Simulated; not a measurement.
# Monolayer BiBF2 (chair type, a generated structure): relaxation and tunnelling images, part 2 of 3

The task: relax monolayer BiBF2 (chair type, a generated structure) and compute the vacuum tail of its states by energy, as an STM tip samples it.

DFT PBE+D3(BJ), scalar-relativistic, plane waves, PAW.

### 4 Relaxing the atoms

File input.yaml:

```yaml
crystal:
  lattice:
    - [4.0849205992, 0.0, 0.0]
    - [-2.0424602996, 3.5376450113, 0.0]
    - [0.0, 0.0, 22.0606383771]
  atoms:
    - { symbol: B, position: [0.3333333333, 0.6666666667, 0.5296339503] }
    - { symbol: Bi, position: [0.6666666667, 0.3333333333, 0.4994137624] }
    - { symbol: F, position: [0.3333333333, 0.6666666667, 0.5920335647] }
    - { symbol: F, position: [0.6666666667, 0.3333333333, 0.4079664353] }
basis:
  ecutwfc: 600.0
  fft_grid_basis: typed
kpoints:
  mp_grid: { grid: [9, 9, 1] }
hamiltonian:
  xc: pbe
  dispersion: d3bj
  pseudopotentials: { kind: paw }
scf:
  occupations: { method: gaussian, width: 0.05 }
output:
  forces: true
  eigenvalues: true
efield:
  axis: 3
  dipole_correction: true
  ramp_width: 0.04
relax:
  adjacent_minimum: "off"
  f_tol: 0.04
  max_steps: 40
```

Command:

```bash
dft run input.yaml --threads 1 --pin off --max-ram 2211MiB --backend cpu --events-out ev --progress --plain --runs-dir out
```

Output:

```text
Warning: RAYON_NUM_THREADS=1 ignored (pool sized by the plan → 1); use --threads N
Engine: dft, aarch64-unknown-linux-gnu
Pseudopotentials: kind: paw
Pseudopotential: B, paw, valence charge 3, recommended cutoff 420 eV (normal), B.paw
Pseudopotential: Bi, paw, valence charge 15, recommended cutoff 420 eV (normal), Bi.paw
Pseudopotential: F, paw, valence charge 7, recommended cutoff 420 eV (normal), F.paw
Functional definition: PBE
  parameter kappa = 0.804
  parameter beta = 0.06672455060314922
  exchange = pbe_x(kappa = kappa, mu = beta*pi^2/3)
  correlation = pbe_c(beta = beta)
Crystal: 4 atoms, lattice volume = 318.798 Å³
Basis set: ecut = 600 eV, 10619 PW (Γ), exchange–correlation on 72×72×360 points (8 copies of the dense FFT grid, shifted against one another)
Bands: 20, of which v1, the nominal top of the filled ones, is band 16 counted from 1 (15 counted from 0)
Symmetry: 6 space group operations
Space group: P3m1 (ITA 156), of the structure as read, at distance tolerance 6.8e-5 Å
k-points: 12 of 81 (time reversal used)
Non-local potential: B, projectors of the file, l = 0: 2, l = 1: 2, l = 2: 1
Non-local potential: Bi, projectors of the file, l = 0: 2, l = 1: 2, l = 2: 2, l = 3: 2
Non-local potential: F, projectors of the file, l = 0: 2, l = 1: 2, l = 2: 1
PAW form: soft (Blöchl's): semilocal exchange-correlation on the pseudo side does not see the compensation charge
PAW one-centre angular grid: B, 110 points (default); XC on 64 Gauss nodes
PAW one-centre angular grid: Bi, 590 points (default); XC on 64 Gauss nodes
PAW one-centre angular grid: F, 110 points (default); XC on 64 Gauss nodes
Initial density: superposition of atomic densities (neutral atoms: chi_scale 0, normalization atom), corrected by the library's trained network
Initial wavefunctions: pseudopotential atomic-orbital guess
Functional: x = pbe(κ = 0.804, μ = 0.2195149727645171), c = pbe(β = 0.06672455060314922)
SCF iter   1: F=—  HF=-14168.316963 eV  |F-HF|=—  |Δ(HF+E_count)|=         —  Δρ=4.09e-3  dr2=1.06e-1  ethr=1.77e-3  p=0.236 e·Å  D=1.34e-1 V/Å  ΔV_dip=-2.95 eV  dr2_dipole=1.36e-2  V_vac-E_F(+/−)=4.37/7.32 eV  ⟨swp⟩=7.1  Hψ=1486  notcnv=0
efield: sawtooth ramp at fractional position 0.9800 (placed from the atoms, in the widest stretch of the axis that holds none; the zero of the levels goes with the place), width 0.0400; the density the first Hamiltonian is built on has a dipole p = 0.236 e·Å; the dipole correction subtracts the counter field D = 1.34e-1 V/Å, which shifts the + side's vacuum level by -2.95 eV against the − side's; the planar-averaged density in the ramp window peaks in size at 2.6e-6 e/Å³
preconditioner: auto → Resta (q_TF=auto, 1.860 Å⁻¹)  ε∞=1.9  [insulator: Δε(μ)=0.171 eV  Ē_g=9.423 eV  σ=0.050 eV  W_gap=0.98  n_scr=30 (ndim 8)  ℏωp=8.8 eV  f_vac=0.740  D(μ)=0.04/eV (n_scr^D=0)  ε∞_Penn≈1.9  vacuum switching on, ρ_ref=6.4e-3 e/Å³]
SCF iter   2: F=—  HF=-14168.304853 eV  |F-HF|=—  |Δ(HF+E_count)|=   1.21e-2  Δρ=3.96e-3  dr2=4.77e-2  ethr=3.32e-4  p=0.177 e·Å  D=1.00e-1 V/Å  ΔV_dip=-2.22 eV  dr2_dipole=3.72e-3  V_vac-E_F(+/−)=4.81/7.03 eV  ⟨swp⟩=4.4  Hψ=648  notcnv=0
preconditioner: auto → LDOS  [insulator: Δε(μ)=0.115 eV  Ē_g=9.475 eV  σ=0.050 eV  W_gap=0.89  n_scr=30 (ndim 8)  ℏωp=8.8 eV  f_vac=0.742  D(μ)=0.21/eV (n_scr^D=2)  ε∞_Penn≈1.9  β→1.0]
SCF iter   3: F=—  HF=-14168.297069 eV  |F-HF|=—  |Δ(HF+E_count)|=   7.78e-3  Δρ=1.49e-3  dr2=5.36e-3  ethr=1.49e-4  p=0.194 e·Å  D=1.10e-1 V/Å  ΔV_dip=-2.42 eV  dr2_dipole=1.17e-4  V_vac-E_F(+/−)=4.84/7.26 eV  ⟨swp⟩=3.0  Hψ=459  notcnv=0
SCF iter   4: F=—  HF=-14168.296271 eV  |F-HF|=—  |Δ(HF+E_count)|=   7.97e-4  Δρ=3.35e-4  dr2=3.07e-4  ethr=1.67e-5  p=0.194 e·Å  D=1.10e-1 V/Å  ΔV_dip=-2.43 eV  dr2_dipole=4.21e-10  V_vac-E_F(+/−)=4.83/7.26 eV  ⟨swp⟩=2.0  Hψ=381  notcnv=0
iter 5 did not close the SCF: its close was put off for the readings that it lacked (scf_convergence_deferred on its scf_iter line)
SCF iter   5: F=-14168.296431 eV  HF=-14168.296355 eV  |F-HF|=7.62e-5  |Δ(HF+E_count)|=   8.33e-5  Δρ=9.16e-5  dr2=2.31e-5  ethr=9.59e-7  p=0.195 e·Å  D=1.11e-1 V/Å  ΔV_dip=-2.45 eV  dr2_dipole=1.73e-7  V_vac-E_F(+/−)=4.83/7.28 eV  ⟨swp⟩=2.0  Hψ=375  notcnv=0
SCF iter   6: F=-14168.296440 eV  HF=-14168.296430 eV  |F-HF|=1.04e-5  |Δ(HF+E_count)|=   7.50e-5  Δρ=2.84e-5  dr2=3.02e-6  ethr=7.22e-8  p=0.196 e·Å  D=1.11e-1 V/Å  ΔV_dip=-2.45 eV  dr2_dipole=2.29e-7  V_vac-E_F(+/−)=4.84/7.29 eV  ⟨swp⟩=8.3  Hψ=1402  notcnv=0
SCF 1 converged in 6 iterations: F = -14168.296440 eV  dr2 = 3.02e-6
relax step   1: F+E_penalty+E_count = -14168.29643998 eV  Δ(F+E_penalty+E_count) = +0.000e0 eV  max|allowed force component| = 5.015e-3 eV/Å  Δτ_max = 0.0000 Å  (6 SCF iters, dr2 threshold 4.00e-5 eV, accepted)
Initial density: handed on by an earlier stage of this run
Initial wavefunctions: those handed on with the density
iter 1 solved again at ethr=9.52e-9 eV; its pass at ethr=3.10e-3 eV (dr2=3.05e-6 eV) is discarded
SCF iter   1: F=—  HF=-14168.296423 eV  |F-HF|=—  |Δ(HF+E_count)|=         —  Δρ=2.85e-5  dr2=3.05e-6  ethr=9.52e-9  p=0.196 e·Å  D=1.11e-1 V/Å  ΔV_dip=-2.45 eV  dr2_dipole=2.37e-7  V_vac-E_F(+/−)=4.84/7.29 eV  ⟨swp⟩=1.0  Hψ=768  notcnv=0
efield: sawtooth ramp at fractional position 0.9800 (handed on by an earlier solve), width 0.0400; the density the first Hamiltonian is built on has a dipole p = 0.196 e·Å; the dipole correction subtracts the counter field D = 1.11e-1 V/Å, which shifts the + side's vacuum level by -2.45 eV against the − side's; the planar-averaged density in the ramp window peaks in size at 1.9e-6 e/Å³
preconditioner: auto → LDOS  [insulator: Δε(μ)=0.115 eV  Ē_g=9.456 eV  σ=0.050 eV  W_gap=0.89  n_scr=30 (ndim 8)  ℏωp=8.8 eV  f_vac=0.744  D(μ)=0.21/eV (n_scr^D=2)  ε∞_Penn≈1.9  β→1.0]
SCF iter   2: F=—  HF=-14168.296444 eV  |F-HF|=—  |Δ(HF+E_count)|=   2.11e-5  Δρ=3.84e-5  dr2=1.01e-5  ethr=9.52e-9  p=0.196 e·Å  D=1.11e-1 V/Å  ΔV_dip=-2.46 eV  dr2_dipole=1.12e-6  V_vac-E_F(+/−)=4.84/7.29 eV  ⟨swp⟩=3.0  Hψ=476  notcnv=0
SCF iter   3: F=—  HF=-14168.296442 eV  |F-HF|=—  |Δ(HF+E_count)|=   1.91e-6  Δρ=2.15e-5  dr2=1.77e-6  ethr=9.52e-9  p=0.196 e·Å  D=1.11e-1 V/Å  ΔV_dip=-2.45 eV  dr2_dipole=1.85e-7  V_vac-E_F(+/−)=4.84/7.29 eV  ⟨swp⟩=2.8  Hψ=431  notcnv=0
SCF iter   4: F=—  HF=-14168.296442 eV  |F-HF|=—  |Δ(HF+E_count)|=   2.80e-7  Δρ=7.13e-6  dr2=1.23e-7  ethr=5.53e-9  p=0.196 e·Å  D=1.11e-1 V/Å  ΔV_dip=-2.45 eV  dr2_dipole=2.65e-10  V_vac-E_F(+/−)=4.84/7.29 eV  ⟨swp⟩=2.0  Hψ=291  notcnv=0
SCF iter   5: F=-14168.296442 eV  HF=-14168.296442 eV  |F-HF|=1.12e-9  |Δ(HF+E_count)|=   1.89e-8  Δρ=1.41e-6  dr2=4.48e-9  ethr=3.13e-10  p=0.196 e·Å  D=1.11e-1 V/Å  ΔV_dip=-2.45 eV  dr2_dipole=8.85e-12  V_vac-E_F(+/−)=4.84/7.29 eV  ⟨swp⟩=8.0  Hψ=1157  notcnv=0
SCF 2 converged in 5 iterations: F = -14168.296442 eV  dr2 = 4.48e-9
relax step   2: F+E_penalty+E_count = -14168.29644178 eV  Δ(F+E_penalty+E_count) = -1.801e-6 eV  max|allowed force component| = 5.862e-3 eV/Å  Δτ_max = 0.0000 Å  (5 SCF iters, accepted)
SCF converged after 5 iterations
Free energy (F): -14168.296442 eV
Harris-Foulkes:  -14168.296442 eV  (|F-HF|=1.12e-9)
Internal energy: -14168.296184 eV  (E = F + TS)
E sigma→0 (E₀):  -14168.296313 eV
Entropy (-TS):   -0.000257 eV (-0.064 meV/atom)
Fermi energy:    -3.310896 eV
Dipole field:    D = 0.111159 V/Å  (p = 0.195838 e·Å, saw-weighted, corrected)
Work function:   Φ+ = 4.8383 eV   Φ− = 7.2905 eV
Levels:          The Fermi level and band energies are counted from a zero that moves with the ramp; work functions are not
--- Per-component energies (eV) ---
  E_band       = -536.133524
  E_kinetic    = 757.961700
  E_local      = -17506.522905  (includes V_loc(G=0)·N_el)
  E_nonlocal   = 720.540246
  E_hartree    = 8148.276672
  E_xc         = -338.851992
  E_vxc        = -381.570209  (∫ρ·V_xc dr)
  E_paw        = -11144.380698  (= ΣΔE_a)
  E_vpaw       = -422.920148  (= ΣTr[D̂ρ^β])
  E_aug_tail   = 0.000750  (compensation charges beyond the density's cutoff)
  E_efield     = 0.010885  (sawtooth field / dipole correction)
  E_vefield    = -0.174675  (∫n·V_field dr)
  E_ewald      = 5195.025540
  E_disp       = -0.356383  (pairwise vdW)
  E_smearing   = -0.000257  (= −TS)
  E_closure    = 0.000000  (closes the sum)
  Σ components = -14168.296442   (vs F -14168.296442, Δ=0.00e0)
--- Forces (eV/Å), atoms counted from 1 ---
  atom   1  B      0.00000000    -0.00000000    -0.00473719
  atom   2  Bi     0.00000000     0.00000000     0.00059802
  atom   3  F      0.00000000    -0.00000000     0.00585706
  atom   4  F      0.00000000     0.00000000    -0.00173885
  max |Σ_I F_I| component: 2.10e-5 eV/Å
--- Band table (eV; the first three rows and the last of 12) ---
  k-point 0: bands = ["-29.3121", "-27.3596", "-26.3211", "-26.3211", "-26.2325", "-26.2325", "-25.0876", "-15.4690", "-11.9767", "-9.9387", "-9.9387", "-8.1630", "-6.9173", "-6.9173", "-3.3745", "-3.3745", "-3.2592", "-2.2290", "0.6506", "0.6506"]
  k-point 1: bands = ["-29.3111", "-27.3585", "-26.3217", "-26.3213", "-26.2325", "-26.2282", "-25.0837", "-15.3770", "-11.9994", "-9.9722", "-9.9550", "-8.1537", "-6.9832", "-6.9299", "-4.7645", "-3.6000", "-2.2814", "-1.9001", "0.5411", "1.0754"]
  k-point 2: bands = ["-29.3084", "-27.3558", "-26.3232", "-26.3221", "-26.2326", "-26.2171", "-25.0738", "-15.1154", "-12.0796", "-10.0472", "-9.9969", "-8.1748", "-7.2136", "-6.9628", "-5.9888", "-4.0460", "-1.8171", "-1.5309", "0.9202", "1.8136"]
  k-point 11: bands = ["-29.3019", "-27.3493", "-26.3291", "-26.3223", "-26.2170", "-26.2056", "-25.0502", "-14.1703", "-12.5271", "-10.3459", "-9.9148", "-8.7717", "-7.6480", "-7.3892", "-6.7599", "-5.8576", "-0.4628", "0.8836", "2.6868", "2.7101"]
--- Relaxed structure (2 steps of the walk, 2 accepted, 0 SCFs on fresh bases) ---
  F+E_penalty+E_count = -14168.29644178 eV   max|allowed force component| = 5.862e-3 eV/Å
  atoms:
    - { symbol: B, position: [0.3333333333333333, 0.6666666666666667, 0.5296339503] }
    - { symbol: Bi, position: [0.6666666666666667, 0.33333333333333337, 0.4994137624] }
    - { symbol: F, position: [0.3333333333333333, 0.6666666666666667, 0.5920335647] }
    - { symbol: F, position: [0.6666666666666667, 0.33333333333333337, 0.4079664353] }
```

Wall time 47 s (1 thread of Arm Neoverse N1, shared host); peak memory 0.6 GiB.

Step by step:

| step | E - E(step 1) (eV/cell) | largest force component (eV/Å) |
| --- | --- | --- |
| 1 | 0.0000 | 0.0050 |
| 2 | 0.0000 | 0.0059 |

Step 1 is the start.

Read from this run: work function 4.84 eV (top face), 7.29 eV (bottom face); dipole along +c 0.196 e·Å per cell.

(Continued in part 3 of 3.)
